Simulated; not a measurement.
# Ca2CrWO6: the cost of one run

Computed with an electronic-structure code (DFT PBE, scalar-relativistic, plane waves, PAW, unless a step's input says otherwise).

### Step 1. The structure to begin with

Symmetry: P2_1/c, No. 14, monoclinic system. The conventional cell has a = 5.404 Å, b = 5.514 Å, c = 9.406 Å, α = 90.00°, β = 124.92°, γ = 90.00°. Ca (site symmetry 1) has 8 O at 2.36 to 2.69 Å as nearest neighbours. Cr (site symmetry -1) is surrounded by 6 O at 1.98 to 2.00 Å. W (site symmetry -1) has 6 O at 1.96 to 1.97 Å as nearest neighbours. O (site symmetry 1) is surrounded by 1 W at 1.97 Å and 1 Cr at 2.00 Å and 3 Ca at 2.40 to 2.69 Å. O (site symmetry 1) is surrounded by 1 W at 1.97 Å and 1 Cr at 1.99 Å and 3 Ca at 2.39 to 2.65 Å. O (site symmetry 1) has 1 W at 1.96 Å and 1 Cr at 1.98 Å and 2 Ca at 2.36 to 2.44 Å as nearest neighbours.

Structure file:

```cif
data_structure
_symmetry_space_group_name_H-M 'P2_1/c'
_symmetry_Int_Tables_number 14
_cell_length_a 5.4044
_cell_length_b 5.5137
_cell_length_c 9.4059
_cell_angle_alpha 90.000
_cell_angle_beta 124.922
_cell_angle_gamma 90.000
_cell_volume 229.81
loop_
_atom_site_label
_atom_site_type_symbol
_atom_site_symmetry_multiplicity
_atom_site_Wyckoff_symbol
_atom_site_fract_x
_atom_site_fract_y
_atom_site_fract_z
_atom_site_occupancy
Ca1 Ca 4 e 0.23998 0.95463 0.74857 1
Cr1 Cr 2 a 0.00000 0.00000 0.00000 1
W1 W 2 d 0.50000 0.00000 0.50000 1
O1 O 4 e 0.74478 0.71053 0.54038 1
O2 O 4 e 0.16963 0.79353 0.46160 1
O3 O 4 e 0.32724 0.51908 0.75112 1
```

This cell comes from an earlier session at PBE: 11.491 Å³/atom at 0.00 GPa, on a 6×6×4 mesh.

### Step 2. Antiferromagnetic, in the cell as typed

input.yaml

```yaml
crystal:
  lattice:
    - [5.4043678798, 0.0, -0.0257381362]
    - [0.0, 5.513677876, 0.0]
    - [-5.3478026408, 0.0, 7.7377540322]
  atoms:
    - { symbol: Ca, position: [0.2399817531, 0.9546266456, 0.7485690732] }
    - { symbol: Ca, position: [0.7600182469, 0.4546266456, 0.7514309268] }
    - { symbol: Ca, position: [0.7600182469, 0.0453733544, 0.2514309268] }
    - { symbol: Ca, position: [0.2399817531, 0.5453733544, 0.2485690732] }
    - { symbol: Cr, position: [0.0, 0.0, 0.0], spin: 4.0 }
    - { symbol: Cr, position: [0.0, 0.5, 0.5], spin: -4.0 }
    - { symbol: W, position: [0.5, 0.0, 0.5] }
    - { symbol: W, position: [0.5, 0.5, 0.0] }
    - { symbol: O, position: [0.7447825124, 0.7105342888, 0.5403792898] }
    - { symbol: O, position: [0.2552174876, 0.2105342888, 0.9596207102] }
    - { symbol: O, position: [0.2552174876, 0.2894657112, 0.4596207102] }
    - { symbol: O, position: [0.7447825124, 0.7894657112, 0.0403792898] }
    - { symbol: O, position: [0.1696255109, 0.793529434, 0.4615992712] }
    - { symbol: O, position: [0.8303744891, 0.293529434, 0.0384007288] }
    - { symbol: O, position: [0.8303744891, 0.206470566, 0.5384007288] }
    - { symbol: O, position: [0.1696255109, 0.706470566, 0.9615992712] }
    - { symbol: O, position: [0.3272408954, 0.519076071, 0.751121887] }
    - { symbol: O, position: [0.6727591046, 0.019076071, 0.748878113] }
    - { symbol: O, position: [0.3272408954, 0.980923929, 0.251121887] }
    - { symbol: O, position: [0.6727591046, 0.480923929, 0.248878113] }
basis:
  ecutwfc: 420
  ecutrho_ratio: 4
kpoints:
  mp_grid: { grid: [6, 6, 4] }
hamiltonian:
  xc: pbe
scf:
  occupations: { method: gaussian, width: 0.05 }
  lower_state_search: "off"
output:
  forces: true
  stress: true
  eigenvalues: true
  populations: true
magnetization:
  spin_polarized: true
```

On the command line:

```console
$ dft run input.yaml --threads 8 --pin off --max-ram 22528MiB --backend cpu --events-out ev --progress --plain --runs-dir out
```

Q: Estimate wall time and peak memory on 8 threads of Intel Xeon 6975P-C (Granite Rapids), shared host.

About 33 s, with a peak of 3.1 GiB.
